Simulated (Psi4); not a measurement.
**InHBr (SMILES [Br][InH]): UM06-2X/def2-SVPD (core potential)**

What is the energy change on altering one bond length of InHBr at UM06-2X/def2-SVPD (core potential)? 

The results are computed with Psi4 1.11.

## (1) Starting point

InHBr: 3 atoms, total charge 0, spin state doublet. As SMILES, `[Br][InH]`. The shape is that of a PBE0-D4/def2-TZVP optimisation.

Bond lengths: Br1–In2 2.511 Å, In2–H3 1.772 Å. Angles: Br1–In2–H3 115.9°.

## (2) The energy at UM06-2X/def2-SVPD (core potential)

run.py reads:

```python
import psi4

psi4.set_memory(1600000000)
psi4.set_num_threads(1)
psi4.set_output_file('output.dat', False)

molecule = psi4.geometry("""
0 2
Br     1.752400    -0.309300     0.917000
In    -0.424600    -0.617800    -0.295300
H     -1.338700     0.862200    -0.635000
units angstrom
symmetry c1
""")

psi4.set_options({
    'basis': 'def2-SVPD',
    'reference': 'uks',
    'puream': True,
    'e_convergence': 1e-09,
    'd_convergence': 1e-08,
    'scf_type': 'pk',
    'dft_radial_points': 99,
    'dft_spherical_points': 590,
    'maxiter': 200,
})

e_tot, wfn = psi4.energy("m06-2x", return_wfn=True)
psi4.oeprop(wfn, "MAYER_INDICES", "QUADRUPOLE", "MULLIKEN_CHARGES", title="M06-2X")
print(f'm06-2x energy: {e_tot:.10f} Eh')
for k, v in sorted(psi4.core.scalar_variables().items()):
    print(f'{k:45s} {v:18.10f}')
```

Launch:

```sh
$ python run.py
```

output.dat:

```text
[...]
    !!!  WARNING: ECP capability is in beta. Please check occupations closely.  !!!
[...]
  Running in c1 symmetry.
[...]
  Nuclear repulsion =  166.249835763362228
[...]
  Multiplicity = 2
[...]
  Nalpha       = 29
  Nbeta        = 28
[...]
    Number of basis functions: 81
[...]
   @UKS iter   1: -2764.22714261300689   -2.08951e+00   1.63298e-02 ADIIS/DIIS
[...]
   @UKS iter  13: -2764.57135582202955   -1.59162e-11   6.33912e-09 DIIS
[...]
   @S^2 Observed:                7.575375317E-01
[...]
    Orbital Energies [Eh]
    ---------------------
    Alpha Occupied:
       1A   -485.259153     2A    -63.290233     3A    -57.128021
       4A    -57.126732     5A    -57.126629     6A     -8.994346
       7A     -6.818205     8A     -6.812999     9A     -6.812520
      10A     -4.913173    11A     -3.292743    12A     -3.287537
      13A     -3.284674    14A     -2.850316    15A     -2.848882
      16A     -2.848386    17A     -2.844246    18A     -2.844231
      19A     -0.916959    20A     -0.910227    21A     -0.909755
      22A     -0.906644    23A     -0.904850    24A     -0.820695
      25A     -0.480501    26A     -0.383046    27A     -0.346502
      28A     -0.345379    29A     -0.266923
    Alpha Virtual:
[...]
  @UKS Final Energy: -2764.57135582202955
   => Energetics <=
    Nuclear Repulsion Energy =            166.2498357633622277
    One-Electron Energy =               -4250.3374152920860070
    Two-Electron Energy =                1370.8474617590759408
    DFT Exchange-Correlation Energy =     -51.3312380523815506
    Empirical Dispersion Energy =           0.0000000000000000
    VV10 Nonlocal Energy =                  0.0000000000000000
    Total Energy =                      -2764.5713558220295454
[...]
 Multipole Moments:
 ------------------------------------------------------------------------------------
     Multipole            Electronic (a.u.)      Nuclear  (a.u.)        Total (a.u.)
 ------------------------------------------------------------------------------------
 L = 1.  Multiply by 2.5417464519 to convert [e a0] to [Debye]
 Dipole X            :        -55.9027179           54.7982429           -1.1044750
 Dipole Y            :         -9.2533748            8.9543509           -0.2990239
 Dipole Z            :          0.0000000            0.0000000            0.0000000
 Magnitude           :                                                    1.1442379
 L = 2.  Multiply by 1.3450342976 to convert [e a0^2] to [Debye ang]
 Quadrupole XX       :       -399.5623927          365.9897744          -33.5726183
 Quadrupole XY       :        -32.4784294           33.3482828            0.8698534
[...]
  Mulliken Charges: (a.u.)
   Center  Symbol    Alpha    Beta     Spin     Total
       1    BR    17.81113 17.71153  0.09959 -0.52266
       2    IN    10.53113  9.90154  0.62959  0.56734
       3     H     0.65774  0.38693  0.27082 -0.04467
   Total alpha = 29.00000, Total beta = 28.00000, Total charge =  0.00000
  Mayer Bond Indices:
  Total Bond Index:
  Irrep: 1 Size: 3 x 3
[...]
```

Standard output:

```text
m06-2x energy: -2764.5713558220 Eh
CURRENT ENERGY                                  -2764.5713558220
CURRENT REFERENCE ENERGY                        -2764.5713558220
DD SOLVATION ENERGY                                 0.0000000000
DFT FUNCTIONAL TOTAL ENERGY                     -2764.5713558220
DFT TOTAL ENERGY                                -2764.5713558220
DFT VV10 ENERGY                                     0.0000000000
DFT XC ENERGY                                     -51.3312380524
GRID ELECTRONS ALPHA                               29.0000005016
GRID ELECTRONS BETA                                28.0000005137
GRID ELECTRONS TOTAL                               57.0000010154
NUCLEAR REPULSION ENERGY                          166.2498357634
ONE-ELECTRON ENERGY                             -4250.3374152921
PCM POLARIZATION ENERGY                             0.0000000000
PE ENERGY                                           0.0000000000
SCF ITERATION ENERGY                            -2764.5713558220
SCF ITERATIONS                                     13.0000000000
SCF TOTAL ENERGY                                -2764.5713558220
TWO-ELECTRON ENERGY                              1370.8474617591
XC GRID RADIAL POINTS                              99.0000000000
XC GRID SPHERICAL POINTS                          590.0000000000
XC GRID TOTAL POINTS                           168432.0000000000
```

Run time: 24 s. Hardware: 1 thread of AMD EPYC 7R43 (Zen 3), shared host; peak memory 1.1 GiB.

## (3) The distorted shape at the same level

job.inp reads:

```
memory 1600 mb

molecule geom {
  0 2
  Br     3.494035    -0.062495     1.886859
  In    -0.424600    -0.617800    -0.295300
  H     -1.338700     0.862200    -0.635000
  symmetry c1
}

set {
  basis def2-SVPD
  reference uks
  puream true
  e_convergence 1e-09
  d_convergence 1e-08
  scf_type pk
  dft_radial_points 99
  dft_spherical_points 590
  maxiter 200
}

energy('m06-2x')
```

Launch:

```sh
$ psi4 job.inp job.out -n 1
```

job.out:

```text
[...]
    !!!  WARNING: ECP capability is in beta. Please check occupations closely.  !!!
[...]
  Running in c1 symmetry.
[...]
  Nuclear repulsion =   95.679060626340728
[...]
  Multiplicity = 2
[...]
  Nalpha       = 29
  Nbeta        = 28
[...]
    Number of basis functions: 81
[...]
   @UKS iter   1: -2764.04360675648877   -2.18252e+00   1.68737e-02 ADIIS/DIIS
[...]
   @UKS iter  42: -2764.48467267827982   -7.73070e-12   3.93366e-09 DIIS
[...]
   @S^2 Observed:                7.845718638E-01
[...]
    Orbital Energies [Eh]
    ---------------------
    Alpha Occupied:
       1A   -485.273435     2A    -63.303339     3A    -57.144504
       4A    -57.138722     5A    -57.138719     6A     -9.007631
       7A     -6.840142     8A     -6.822099     9A     -6.822083
      10A     -4.909780    11A     -3.288363    12A     -3.287773
      13A     -3.277986    14A     -2.868930    15A     -2.864547
      16A     -2.864533    17A     -2.851379    18A     -2.851379
      19A     -0.908942    20A     -0.908928    21A     -0.901907
      22A     -0.899553    23A     -0.899067    24A     -0.830339
      25A     -0.453304    26A     -0.377710    27A     -0.341476
      28A     -0.341370    29A     -0.282111
    Alpha Virtual:
[...]
  @UKS Final Energy: -2764.48467267827982
   => Energetics <=
    Nuclear Repulsion Energy =             95.6790606263407284
    One-Electron Energy =               -4108.9794639192168688
    Two-Electron Energy =                1300.0969474847263427
    DFT Exchange-Correlation Energy =     -51.2812168701302724
    Empirical Dispersion Energy =           0.0000000000000000
    VV10 Nonlocal Energy =                  0.0000000000000000
    Total Energy =                      -2764.4846726782798214
[...]
 Multipole Moments:
 ------------------------------------------------------------------------------------
     Multipole            Electronic (a.u.)      Nuclear  (a.u.)        Total (a.u.)
 ------------------------------------------------------------------------------------
 L = 1.  Multiply by 2.5417464519 to convert [e a0] to [Debye]
 Dipole X            :       -101.3667228           99.6670097           -1.6997131
 Dipole Y            :        -14.9113358           14.5334867           -0.3778491
 Dipole Z            :         -0.0000001           -0.0000000           -0.0000001
 Magnitude           :                                                    1.7412049
[...]
```

Run time: 55 s. Hardware: 1 thread of AMD EPYC 7R43 (Zen 3), shared host; peak memory 0.99 GiB.

## (4) What came out

Level: UM06-2X/def2-SVPD (core potential).

| quantity | value |
| --- | --- |
| first shape: total energy | -2764.57136 Eh |
| first shape: dipole moment | 2.91 D |
| first shape: HOMO energy (highest over α and β) | -7.26 eV |
| first shape: LUMO energy (lowest over α and β) | -3.31 eV |
| first shape: ⟨S²⟩ | 0.758 |
| distorted shape: total energy | -2764.48467 Eh |
| distorted shape: dipole moment | 4.43 D |
| distorted shape: HOMO energy (highest over α and β) | -6.77 eV |
| distorted shape: LUMO energy (lowest over α and β) | -4.40 eV |
| distorted shape: ⟨S²⟩ | 0.785 |
| energy change with the Br1–In2 bond stretched from 2.511 to 4.520 Å | 2.359 eV |

In words: With the Br1–In2 bond stretched from 2.511 to 4.520 Å the energy rises by 2.36 eV (228 kJ/mol). The first shape isn't relaxed at this level, so the change isn't measured from a minimum.
